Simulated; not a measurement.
# Mo4W: one candidate of a structure search

The task: take a trial cell of Mo4W to zero force and stress.

Computed with an electronic-structure code (DFT PBE, scalar-relativistic, plane waves, PAW, unless a step's input says otherwise).

**1. The starting structure**

The structure is trigonal, space group R-3m (No. 166). The conventional cell has a = 2.934 Å, b = 2.934 Å, c = 35.933 Å, α = 90.00°, β = 90.00°, γ = 120.00°. Mo (site symmetry 3m) has 9 Mo at 2.93 Å and 3 W at 2.93 Å as nearest neighbours. Mo (site symmetry 3m) has 12 Mo at 2.93 Å as nearest neighbours. W (site symmetry -3m) is surrounded by 6 W at 2.93 Å and 6 Mo at 2.93 Å.

As a file:

```
Mo W
1.0
     1.46696    0.84695   11.97766
    -1.46696    0.84695   11.97766
     0.00000   -1.69390   11.97766
Mo W
4 1
Direct
  0.10000 0.10000 0.10000
  0.70000 0.70000 0.70000
  0.30000 0.30000 0.30000
  0.90000 0.90000 0.90000
  0.50000 0.50000 0.50000
```


**2. The guess as it stands, on a coarse mesh**

Input file input.yaml:

```yaml
crystal:
  lattice:
    - [1.46695745, 0.84694828, 11.97765746]
    - [-1.46695745, 0.84694828, 11.97765746]
    - [0.0, -1.69389656, 11.97765746]
  atoms:
    - { symbol: Mo, position: [0.1, 0.1, 0.1] }
    - { symbol: Mo, position: [0.7, 0.7, 0.7] }
    - { symbol: Mo, position: [0.3, 0.3, 0.3] }
    - { symbol: Mo, position: [0.9, 0.9, 0.9] }
    - { symbol: W, position: [0.5, 0.5, 0.5] }
basis:
  ecutwfc: 420
kpoints:
  mp_grid: { grid: [6, 6, 6] }
hamiltonian:
  xc: pbe
scf:
  occupations: { method: gaussian, width: 0.1 }
  lower_state_search: "off"
output:
  forces: true
  stress: true
  eigenvalues: true
```

Started as:

```console
$ dft run input.yaml --threads 1 --pin off --max-ram 2560MiB --backend cpu --events-out ev --progress --plain --runs-dir out
```

Log, cut to the lines that bear on the results:

```text
[...]
SCF converged after 7 iterations
Free energy (F): -30206.106222 eV
[...]
E sigma→0 (E₀):  -30206.086749 eV
Entropy (-TS):   -0.038947 eV (-7.789 meV/atom)
Fermi energy:    18.007538 eV
[...]
--- Forces (eV/Å), atoms counted from 1 ---
  atom   1  Mo    -0.00000000    -0.00000000    -0.09339208
  atom   2  Mo     0.00000000    -0.00000000    -0.01562380
  atom   3  Mo     0.00000000     0.00000000     0.01562380
  atom   4  Mo     0.00000000     0.00000000     0.09339208
  atom   5  W     -0.00000000     0.00000000    -0.00000000
[...]
--- Stress (GPa, compression-positive) ---
      -20.279966       0.000000       0.000000
       -0.000000     -20.279966       0.000000
        0.000000       0.000000     -20.813140
  P = ⅓ Tr σ = -20.4577 GPa (-204.577 kbar)
--- Band table (eV; the first three rows and the last of 32) ---
[...]
```

It took 5.1 s on 1 thread of Intel Xeon Platinum 8375C at 2.90GHz (Ice Lake), shared host; peak memory 0.46 GiB.

Read-out: pressure -20.5 GPa, largest force 0.09 eV/Å, gap on this mesh none (metal). A guess like this is first relaxed loosely on the coarse mesh.

**3. A loose first relaxation**

input.yaml: that of step 2 with these lines changed.

```diff
@@ -24 +24,6 @@
   eigenvalues: true
+relax:
+  adjacent_minimum: "off"
+  f_tol: 0.04
+  max_steps: 70
+  cell: { stress_tol: 0.4 }
```

Started as:

```console
$ dft run input.yaml --threads 1 --pin off --max-ram 2560MiB --backend cpu --events-out ev --progress --plain --runs-dir out
```

Log:

```text
Warning: RAYON_NUM_THREADS=1 ignored (pool sized by the plan → 1); use --threads N
basis.fft_grid_basis auto: the FFT boxes are laid along the combinations [[1, 0, -1], [0, 1, -1], [0, 0, 1]] of the cell's own vectors, 2.934, 2.934 and 12.097 Å long. The dense box has 20×20×81 points. Along the cell's own vectors, as sized, it would have 81×81×81, 16.40 times as many. Of the 12 symmetry operations that the crystal satisfies within crystal.symmetry.tolerance (time reversal apart; of a slab, those that keep its plane) the dense box along the cell's own vectors carries 12, and the one as laid loses 8 of those. basis.fft_grid_basis: typed keeps the cell's own vectors: state it where this run's energies or levels are differenced outside the engine with another run's, or held beside a run that keeps those vectors.
Engine: dft, x86_64-unknown-linux-gnu
Pseudopotentials: kind: paw
Pseudopotential: Mo, paw, valence charge 14, recommended cutoff 420 eV (normal), Mo.paw
Pseudopotential: W, paw, valence charge 14, recommended cutoff 420 eV (normal), W.paw
Functional definition: PBE
  parameter kappa = 0.804
  parameter beta = 0.06672455060314922
  exchange = pbe_x(kappa = kappa, mu = beta*pi^2/3)
  correlation = pbe_c(beta = beta)
Crystal: 5 atoms, lattice volume = 89.289 Å³
Basis set: ecut = 420 eV, 1727 PW (Γ), FFT grids on a1−a3, a2−a3, a3, exchange–correlation on 40×40×162 points (8 copies of the dense FFT grid, shifted against one another)
Bands: 42, of which v1, the nominal top of the filled ones, is band 35 counted from 1 (34 counted from 0)
Symmetry: 12 space group operations
Space group: R-3m (ITA 166), of the structure as read, at distance tolerance 4.5e-5 Å
k-points: 32 of 216
Non-local potential: Mo, projectors of the file, l = 0: 3, l = 1: 2, l = 2: 2, l = 3: 1
Non-local potential: W, projectors of the file, l = 0: 3, l = 1: 2, l = 2: 2, l = 3: 1
PAW form: soft (Blöchl's): semilocal exchange-correlation on the pseudo side does not see the compensation charge
PAW one-centre angular grid: Mo, 590 points (default); XC on 64 Gauss nodes
PAW one-centre angular grid: W, 590 points (default); XC on 64 Gauss nodes
Initial density: superposition of atomic densities (neutral atoms: chi_scale 0, normalization atom), corrected by the library's trained network
Initial wavefunctions: pseudopotential atomic-orbital guess
Functional: x = pbe(κ = 0.804, μ = 0.2195149727645171), c = pbe(β = 0.06672455060314922)
SCF iter   1: F=—  HF=-30206.138017 eV  |F-HF|=—  |Δ(HF+E_count)|=         —  Δρ=1.11e-2  dr2=1.70e0  ethr=1.77e-3  ⟨swp⟩=4.1  Hψ=5055  notcnv=0
preconditioner: auto → Kerker (q_TF=auto, 2.620 Å⁻¹)  [metal: Δε(μ)=0.028 eV  Ē_g=3.497 eV  σ=0.100 eV  W_gap=0.15  n_scr=26 (ndim 8)  ℏωp=21.5 eV  f_vac=0.000  D(μ)=7.64/eV (n_scr^D=86)]
SCF iter   2: F=—  HF=-30206.113283 eV  |F-HF|=—  |Δ(HF+E_count)|=   2.47e-2  Δρ=5.11e-3  dr2=3.89e-1  ethr=1.77e-3  ⟨swp⟩=1.0  Hψ=1600  notcnv=0
SCF iter   3: F=—  HF=-30206.106305 eV  |F-HF|=—  |Δ(HF+E_count)|=   6.98e-3  Δρ=5.74e-4  dr2=1.19e-3  ethr=5.56e-4  ⟨swp⟩=1.0  Hψ=1310  notcnv=0
SCF iter   4: F=—  HF=-30206.106201 eV  |F-HF|=—  |Δ(HF+E_count)|=   1.04e-4  Δρ=1.41e-4  dr2=7.39e-5  ethr=1.70e-6  ⟨swp⟩=1.2  Hψ=1316  notcnv=0
SCF iter   5: F=—  HF=-30206.106223 eV  |F-HF|=—  |Δ(HF+E_count)|=   2.15e-5  Δρ=4.44e-5  dr2=4.40e-6  ethr=1.06e-7  ⟨swp⟩=1.6  Hψ=1381  notcnv=0
SCF iter   6: F=—  HF=-30206.106222 eV  |F-HF|=—  |Δ(HF+E_count)|=   3.68e-7  Δρ=1.10e-5  dr2=2.05e-7  ethr=6.28e-9  ⟨swp⟩=2.1  Hψ=1599  notcnv=0
SCF iter   7: F=-30206.106222 eV  HF=-30206.106222 eV  |F-HF|=7.51e-9  |Δ(HF+E_count)|=   1.87e-8  Δρ=2.36e-6  dr2=1.03e-8  ethr=1.43e-10  ⟨swp⟩=6.9  Hψ=4602  notcnv=0
SCF 1 converged in 7 iterations: F = -30206.106222 eV  dr2 = 1.03e-8
relax step   1: F+E_penalty+E_count = -30206.10622234 eV  Δ(F+E_penalty+E_count) = +0.000e0 eV  max|allowed force component| = 9.339e-2 eV/Å  Δτ_max = 0.0000 Å  P = -20.458 GPa  Ω = 89.289 Å³  (7 SCF iters, dr2 threshold 1.00e-7 eV, accepted)
Crystal: 5 atoms, lattice volume = 77.077 Å³
Basis set: ecut = 420 eV, 1521 PW (Γ), FFT grids on a1−a3, a2−a3, a3, exchange–correlation on 40×40×162 points (8 copies of the dense FFT grid, shifted against one another)
Initial density: handed on by an earlier stage of this run
Initial wavefunctions: those handed on with the density
SCF iter   1: F=—  HF=-30206.632755 eV  |F-HF|=—  |Δ(HF+E_count)|=         —  Δρ=1.70e-2  dr2=3.25e0  ethr=3.10e-3  ⟨swp⟩=11.6  Hψ=6164  notcnv=0
preconditioner: auto → Kerker (q_TF=auto, 2.685 Å⁻¹)  [metal: Δε(μ)=0.004 eV  Ē_g=4.153 eV  σ=0.100 eV  W_gap=0.02  n_scr=20 (ndim 8)  ℏωp=23.2 eV  f_vac=0.000  D(μ)=6.41/eV (n_scr^D=74)]
SCF iter   2: F=—  HF=-30206.586506 eV  |F-HF|=—  |Δ(HF+E_count)|=   4.62e-2  Δρ=8.45e-3  dr2=8.64e-1  ethr=3.10e-3  ⟨swp⟩=1.0  Hψ=1600  notcnv=0
SCF iter   3: F=—  HF=-30206.570422 eV  |F-HF|=—  |Δ(HF+E_count)|=   1.61e-2  Δρ=1.21e-3  dr2=1.03e-3  ethr=1.23e-3  ⟨swp⟩=1.0  Hψ=1305  notcnv=0  defer=1
SCF iter   4: F=—  HF=-30206.570264 eV  |F-HF|=—  |Δ(HF+E_count)|=   1.57e-4  Δρ=2.53e-4  dr2=2.40e-4  ethr=1.47e-6  ⟨swp⟩=2.2  Hψ=1788  notcnv=0  defer=2
SCF iter   5: F=—  HF=-30206.570250 eV  |F-HF|=—  |Δ(HF+E_count)|=   1.46e-5  Δρ=4.86e-5  dr2=2.23e-6  ethr=3.43e-7  ⟨swp⟩=1.1  Hψ=1332  notcnv=0  defer=5
SCF iter   6: F=-30206.570249 eV  HF=-30206.570249 eV  |F-HF|=2.07e-7  |Δ(HF+E_count)|=   5.24e-7  Δρ=1.57e-5  dr2=3.05e-7  ethr=7.14e-10  ⟨swp⟩=11.5  Hψ=5584  notcnv=0
SCF 2 converged in 6 iterations: F = -30206.570249 eV  dr2 = 3.05e-7
relax step   2: F+E_penalty+E_count = -30206.57024913 eV  Δ(F+E_penalty+E_count) = -4.640e-1 eV  max|allowed force component| = 2.136e-1 eV/Å  Δτ_max = 0.0088 Å  P = +12.669 GPa  Ω = 77.077 Å³  energy of the carried Pulay correction = +3.230e-3 eV  (6 SCF iters, dr2 threshold 5.00e-7 eV, accepted)
Crystal: 5 atoms, lattice volume = 81.296 Å³
Basis set: ecut = 420 eV, 1611 PW (Γ), FFT grids on a1−a3, a2−a3, a3, exchange–correlation on 40×40×162 points (8 copies of the dense FFT grid, shifted against one another)
iter 1 solved again at ethr=2.02e-4 eV; its pass at ethr=3.10e-3 eV (dr2=1.41e-1 eV) is discarded
SCF iter   1: F=—  HF=-30206.710620 eV  |F-HF|=—  |Δ(HF+E_count)|=         —  Δρ=4.36e-3  dr2=1.42e-1  ethr=2.02e-4  ⟨swp⟩=1.0  Hψ=6574  notcnv=0
preconditioner: auto → Kerker (q_TF=auto, 2.661 Å⁻¹)  [metal: Δε(μ)=0.025 eV  Ē_g=3.912 eV  σ=0.100 eV  W_gap=0.14  n_scr=26 (ndim 8)  ℏωp=22.6 eV  f_vac=0.000  D(μ)=7.79/eV (n_scr^D=86)]
SCF iter   2: F=—  HF=-30206.708660 eV  |F-HF|=—  |Δ(HF+E_count)|=   1.96e-3  Δρ=2.28e-3  dr2=3.59e-2  ethr=2.02e-4  ⟨swp⟩=1.0  Hψ=1344  notcnv=0
SCF iter   3: F=—  HF=-30206.707993 eV  |F-HF|=—  |Δ(HF+E_count)|=   6.67e-4  Δρ=3.72e-4  dr2=1.01e-4  ethr=5.13e-5  ⟨swp⟩=1.0  Hψ=1344  notcnv=0
SCF iter   4: F=—  HF=-30206.708021 eV  |F-HF|=—  |Δ(HF+E_count)|=   2.80e-5  Δρ=6.62e-5  dr2=5.21e-6  ethr=1.45e-7  ⟨swp⟩=2.3  Hψ=1925  notcnv=0
iter 5 did not close the SCF: its close was put off for the readings that it lacked (scf_convergence_deferred on its scf_iter line)
SCF iter   5: F=-30206.708021 eV  HF=-30206.708021 eV  |F-HF|=1.56e-7  |Δ(HF+E_count)|=   2.61e-7  Δρ=1.36e-5  dr2=2.45e-7  ethr=7.44e-9  ⟨swp⟩=2.3  Hψ=2009  notcnv=0
SCF iter   6: F=-30206.708021 eV  HF=-30206.708021 eV  |F-HF|=4.02e-9  |Δ(HF+E_count)|=   1.98e-8  Δρ=3.66e-6  dr2=1.09e-8  ethr=3.50e-10  ⟨swp⟩=5.9  Hψ=4752  notcnv=0
SCF 3 converged in 6 iterations: F = -30206.708021 eV  dr2 = 1.09e-8
relax step   3: F+E_penalty+E_count = -30206.70802104 eV  Δ(F+E_penalty+E_count) = -1.378e-1 eV  max|allowed force component| = 8.498e-2 eV/Å  Δτ_max = 0.0104 Å  P = -1.790 GPa  Ω = 81.296 Å³  energy of the carried Pulay correction = +2.062e-3 eV  (6 SCF iters, dr2 threshold 5.00e-7 eV, accepted)
[... from here on, the SCF cycles and remarks between the steps are left out ...]
relax step   4: F+E_penalty+E_count = -30206.71357165 eV  Δ(F+E_penalty+E_count) = -5.551e-3 eV  max|allowed force component| = 5.269e-2 eV/Å  Δτ_max = 0.0064 Å  P = -0.187 GPa  Ω = 80.760 Å³  energy of the carried Pulay correction = +2.207e-3 eV  (6 SCF iters, dr2 threshold 5.00e-7 eV, accepted)
relax step   5: F+E_penalty+E_count = -30206.71915699 eV  Δ(F+E_penalty+E_count) = -5.585e-3 eV  max|allowed force component| = 4.013e-3 eV/Å  Δτ_max = 0.0095 Å  P = +0.750 GPa  Ω = 80.448 Å³  energy of the carried Pulay correction = +2.292e-3 eV  (6 SCF iters, dr2 threshold 5.00e-7 eV, accepted)
relax step   6: F+E_penalty+E_count = -30206.74014140 eV  Δ(F+E_penalty+E_count) = -2.098e-2 eV  max|allowed force component| = 4.510e-2 eV/Å  Δτ_max = 0.0004 Å  P = +0.949 GPa  Ω = 80.383 Å³  energy of the carried Pulay correction = +2.310e-3 eV  (6 SCF iters, dr2 threshold 5.00e-7 eV, accepted)
relax step   7: F+E_penalty+E_count = -30206.97654229 eV  Δ(F+E_penalty+E_count) = -2.364e-1 eV  max|allowed force component| = 3.027e-1 eV/Å  Δτ_max = 0.0247 Å  P = +4.427 GPa  Ω = 79.362 Å³  energy of the carried Pulay correction = +2.590e-3 eV  (6 SCF iters, dr2 threshold 5.00e-7 eV, accepted)
relax step   8: F+E_penalty+E_count = -30207.04018923 eV  Δ(F+E_penalty+E_count) = -6.365e-2 eV  max|allowed force component| = 2.069e-1 eV/Å  Δτ_max = 0.0192 Å  P = +2.332 GPa  Ω = 80.074 Å³  energy of the carried Pulay correction = +2.394e-3 eV  (6 SCF iters, dr2 threshold 5.00e-7 eV, accepted)
relax step   9: F+E_penalty+E_count = -30207.09567047 eV  Δ(F+E_penalty+E_count) = -5.548e-2 eV  max|allowed force component| = 9.654e-2 eV/Å  Δτ_max = 0.0353 Å  P = -0.828 GPa  Ω = 81.506 Å³  energy of the carried Pulay correction = +2.005e-3 eV  (6 SCF iters, dr2 threshold 5.00e-7 eV, accepted)
relax step  10: F+E_penalty+E_count = -30207.10430815 eV  Δ(F+E_penalty+E_count) = -8.638e-3 eV  max|allowed force component| = 2.820e-2 eV/Å  Δτ_max = 0.0078 Å  P = +0.017 GPa  Ω = 81.121 Å³  energy of the carried Pulay correction = +2.109e-3 eV  (6 SCF iters, dr2 threshold 5.00e-7 eV, accepted)
Basis set: ecut = 420 eV, 1559 PW (Γ), FFT grids on a1−a3, a2−a3, a3, exchange–correlation on 48×48×144 points (8 copies of the dense FFT grid, shifted against one another)
Initial wavefunctions: pseudopotential atomic-orbital guess (no wavefunctions were taken with the density)
iter 1 solved again at ethr=1.26e-8 eV; its pass at ethr=3.10e-3 eV (dr2=8.81e-6 eV) is discarded
SCF iter   1: F=—  HF=-30207.102843 eV  |F-HF|=—  |Δ(HF+E_count)|=         —  Δρ=2.52e-4  dr2=5.82e-6  ethr=1.26e-8  ⟨swp⟩=3.7  Hψ=9068  notcnv=0
preconditioner: auto → Kerker (q_TF=auto, 2.662 Å⁻¹)  [metal: Δε(μ)=0.029 eV  Ē_g=4.099 eV  σ=0.100 eV  W_gap=0.16  n_scr=32 (ndim 8)  ℏωp=22.6 eV  f_vac=0.000  D(μ)=3.99/eV (n_scr^D=44)]
SCF iter   2: F=—  HF=-30207.102831 eV  |F-HF|=—  |Δ(HF+E_count)|=   1.22e-5  Δρ=1.32e-4  dr2=1.52e-6  ethr=8.31e-9  ⟨swp⟩=1.0  Hψ=1344  notcnv=0
SCF iter   3: F=—  HF=-30207.102835 eV  |F-HF|=—  |Δ(HF+E_count)|=   3.69e-6  Δρ=6.75e-6  dr2=8.56e-9  ethr=2.17e-9  ⟨swp⟩=2.7  Hψ=2482  notcnv=0
iter 4 did not close the SCF: its close was put off for the readings that it lacked (scf_convergence_deferred on its scf_iter line)
SCF iter   4: F=-30207.102835 eV  HF=-30207.102835 eV  |F-HF|=2.55e-11  |Δ(HF+E_count)|=   6.56e-9  Δρ=8.29e-7  dr2=2.16e-10  ethr=1.22e-11  ⟨swp⟩=2.3  Hψ=2193  notcnv=0
iter 5 did not close the SCF: its close was put off for the readings that it lacked (scf_convergence_deferred on its scf_iter line)
SCF iter   5: F=-30207.102835 eV  HF=-30207.102835 eV  |F-HF|=1.09e-11  |Δ(HF+E_count)|=  5.46e-11  Δρ=1.07e-7  dr2=9.75e-12  ethr=1.00e-12  ⟨swp⟩=1.0  Hψ=1344  notcnv=0
SCF iter   6: F=-30207.102835 eV  HF=-30207.102835 eV  |F-HF|=7.28e-12  |Δ(HF+E_count)|=  3.64e-12  Δρ=2.31e-8  dr2=3.43e-13  ethr=1.00e-12  ⟨swp⟩=1.1  Hψ=2818  notcnv=0
SCF 11 converged in 6 iterations: F = -30207.102835 eV  dr2 = 3.43e-13
relax step  11: F+E_penalty+E_count = -30207.10283488 eV  Δ(F+E_penalty+E_count) = +1.473e-3 eV  max|allowed force component| = 2.818e-2 eV/Å  Δτ_max = 0.0000 Å  P = +0.016 GPa  Ω = 81.121 Å³  stress off target by 2.33e-1 GPa  SCF on the basis re-selected at this cell (its energy is not comparable with the rows above)  (6 SCF iters)
basis re-selected at this cell: Δ(F+E_penalty+E_count) = +1.473e-3 eV, ΔP = -0.002 GPa vs the last step (what re-selecting the basis moved, of the pressure what is left beyond the Pulay correction that the steps carried, after the strain that the cell walked since its last selection, with what the two solves' SCF thresholds leave and, on support functions, any second-order correction that the steps lacked; it is no measure of the basis error at this ecutwfc). The dense FFT grid was sized anew with the basis: this SCF ran on 24×24×72 points, the steps before it on 20×20×81, so part of this shift can come from that change (see relax.cell in the input reference). This SCF's stress stands 2.33e-1 GPa from its target on what of the cell is left free (relax.cell.stress_tol is 4.00e-1 GPa) and its largest allowed force component is 2.82e-2 eV/Å (relax.f_tol is 4.00e-2 eV/Å): within both
SCF converged after 6 iterations
Free energy (F): -30207.102835 eV
Harris-Foulkes:  -30207.102835 eV  (|F-HF|=7.28e-12)
Internal energy: -30207.082898 eV  (E = F + TS)
E sigma→0 (E₀):  -30207.092866 eV
Entropy (-TS):   -0.019937 eV (-3.987 meV/atom)
Fermi energy:    20.455704 eV
--- Per-component energies (eV) ---
  E_band       = -351.401458
  E_kinetic    = 2212.726052
  E_local      = -3912.539094  (includes V_loc(G=0)·N_el)
  E_nonlocal   = 573.823738
  E_hartree    = 1314.592440
  E_xc         = -999.675899
  E_vxc        = -1153.244639  (∫ρ·V_xc dr)
  E_paw        = -21367.979629  (= ΣΔE_a)
  E_vpaw       = -701.352487  (= ΣTr[D̂ρ^β])
  E_aug_tail   = 0.000113  (compensation charges beyond the density's cutoff)
  E_ewald      = -8028.030620
  E_smearing   = -0.019937  (= −TS)
  E_closure    = 0.000000  (closes the sum)
  Σ components = -30207.102835   (vs F -30207.102835, Δ=0.00e0)
--- Forces (eV/Å), atoms counted from 1 ---
  atom   1  Mo     0.00000000    -0.00000000     0.00457276
  atom   2  Mo     0.00000000    -0.00000000    -0.02818351
  atom   3  Mo    -0.00000000     0.00000000     0.02818351
  atom   4  Mo    -0.00000000     0.00000000    -0.00457276
  atom   5  W      0.00000000    -0.00000000     0.00000000
  max |Σ_I F_I| component: 2.60e-18 eV/Å
--- Stress (GPa, compression-positive) ---
       -0.092532       0.000000      -0.000000
        0.000000      -0.092532       0.000000
       -0.000000       0.000000       0.232740
  P = ⅓ Tr σ = 0.0159 GPa (0.159 kbar)
--- Band table (eV; the first three rows and the last of 32) ---
  k-point 0: bands = ["-53.3976", "-40.5818", "-40.4724", "-40.3547", "-40.2784", "-17.7779", "-17.3766", "-17.3766", "-15.2254", "-14.7288", "-14.3450", "-14.3450", "-14.3058", "-14.2376", "-14.2376", "-14.1313", "-14.1313", "-14.0536", "-14.0536", "-13.8551", "12.7121", "14.5169", "15.1017", "15.5251", "15.6228", "18.3901", "18.3901", "18.8640", "18.8640", "18.9268", "18.9268", "19.5972", "19.5972", "19.6727", "19.6727", "19.6951", "19.7435", "21.2439", "21.3303", "21.3303", "21.5021", "21.5021"]
  k-point 1: bands = ["-53.3880", "-40.5455", "-40.4465", "-40.3422", "-40.2767", "-17.7503", "-17.5294", "-17.4119", "-15.1465", "-14.8088", "-14.5499", "-14.4338", "-14.4043", "-14.2869", "-14.2620", "-14.2326", "-14.1518", "-14.0880", "-14.0665", "-13.8912", "13.5825", "15.1918", "15.7063", "16.0463", "16.3523", "17.8270", "18.0540", "18.1545", "18.3694", "18.4096", "18.6992", "19.3612", "19.4147", "19.7098", "20.0611", "20.3196", "20.3842", "20.4898", "20.7762", "20.8873", "21.2617", "21.5736"]
  k-point 2: bands = ["-53.3689", "-40.4623", "-40.3912", "-40.3206", "-40.2831", "-17.8222", "-17.6967", "-17.4818", "-15.0620", "-15.0215", "-14.7771", "-14.6968", "-14.5165", "-14.4959", "-14.3686", "-14.2777", "-14.2115", "-14.1217", "-14.0942", "-13.9908", "15.1428", "15.8406", "15.8849", "15.9754", "16.5546", "17.0719", "17.5085", "18.0642", "18.2050", "18.5526", "18.8959", "19.2202", "19.3035", "20.1915", "20.2952", "20.4928", "20.8967", "21.1342", "21.6158", "22.1755", "22.2744", "22.5521"]
  k-point 31: bands = ["-53.3976", "-40.5822", "-40.4712", "-40.3563", "-40.2777", "-17.7782", "-17.3766", "-17.3766", "-15.1943", "-14.8107", "-14.3437", "-14.3437", "-14.2415", "-14.2415", "-14.2215", "-14.1264", "-14.1264", "-14.0558", "-14.0558", "-13.8883", "12.8634", "13.9495", "15.2917", "15.6396", "15.8344", "18.6567", "18.6567", "18.7199", "18.7199", "18.8172", "18.8172", "19.4776", "19.4776", "19.5280", "19.5280", "20.0312", "20.0740", "20.6303", "20.6958", "22.0151", "22.0151", "22.1575"]
--- Relaxed structure (10 steps of the walk, 10 accepted, 1 SCFs on fresh bases) ---
  F+E_penalty+E_count = -30207.10283488 eV   max|allowed force component| = 2.818e-2 eV/Å   (the final SCF, on the basis selected at the relaxed cell)
  cell:  # Å, volume = 81.1214 Å³
    - [1.4963500702093115, 0.8639181158372585, 10.458719905349811]
    - [-1.4963500702093115, 0.8639181158372585, 10.458719905349811]
    - [-4.850830284519731e-17, -1.727836231674517, 10.458719905349811]
  atoms:
    - { symbol: Mo, position: [0.09962441290831164, 0.09962441290831164, 0.09962441290831164] }
    - { symbol: Mo, position: [0.6998176805216437, 0.6998176805216437, 0.6998176805216437] }
    - { symbol: Mo, position: [0.3001823194783564, 0.3001823194783564, 0.3001823194783564] }
    - { symbol: Mo, position: [0.9003755870916886, 0.9003755870916886, 0.9003755870916886] }
    - { symbol: W, position: [0.49999999999999994, 0.49999999999999994, 0.49999999999999994] }
```

It took 61 s on 1 thread of Intel Xeon Platinum 8375C at 2.90GHz (Ice Lake), shared host; peak memory 0.48 GiB.

Relaxation path:

| step | energy from step 1 (eV/cell) | largest force component (eV/Å) | pressure (GPa) | volume (Å³) |
| --- | --- | --- | --- | --- |
| 1 | 0.0000 | 0.0934 | -20.46 | 89.29 |
| 2 | -0.4640 | 0.2136 | 12.67 | 77.08 |
| 3 | -0.6018 | 0.0850 | -1.79 | 81.30 |
| 4 | -0.6074 | 0.0527 | -0.19 | 80.76 |
| 5 | -0.6129 | 0.0040 | 0.75 | 80.45 |
| 6 | -0.6339 | 0.0451 | 0.95 | 80.38 |
| 7 | -0.8703 | 0.3027 | 4.43 | 79.36 |
| 8 | -0.9340 | 0.2069 | 2.33 | 80.07 |
| 9 | -0.9894 | 0.0965 | -0.83 | 81.51 |
| 10 | -0.9981 | 0.0282 | 0.02 | 81.12 |
| 11 | -0.9966 | 0.0282 | 0.02 | 81.12 |

Step 1 is the start. Step 11 repeats the geometry before it on a plane-wave basis chosen anew for that cell, so its energy need not be comparable with the rows above.

Lengths and angles in the start's conventional setting:

|  | before | after | change |
| --- | --- | --- | --- |
| a (Å) | 2.934 | 2.993 | +2.0 % |
| b (Å) | 2.934 | 2.993 | +2.0 % |
| c (Å) | 35.933 | 31.376 | -12.7 % |
| volume (Å³/atom) | 17.86 | 16.22 | -9.1 % |
| shortest distance (Å) | 2.934 | 2.704 | -7.8 % |
| space group (0.01 Å) | R-3m | R-3m | same |

Forces and stress were held to the start's 12 operations: a distortion of lower symmetry was not tested.

[end of part 1 of 4]
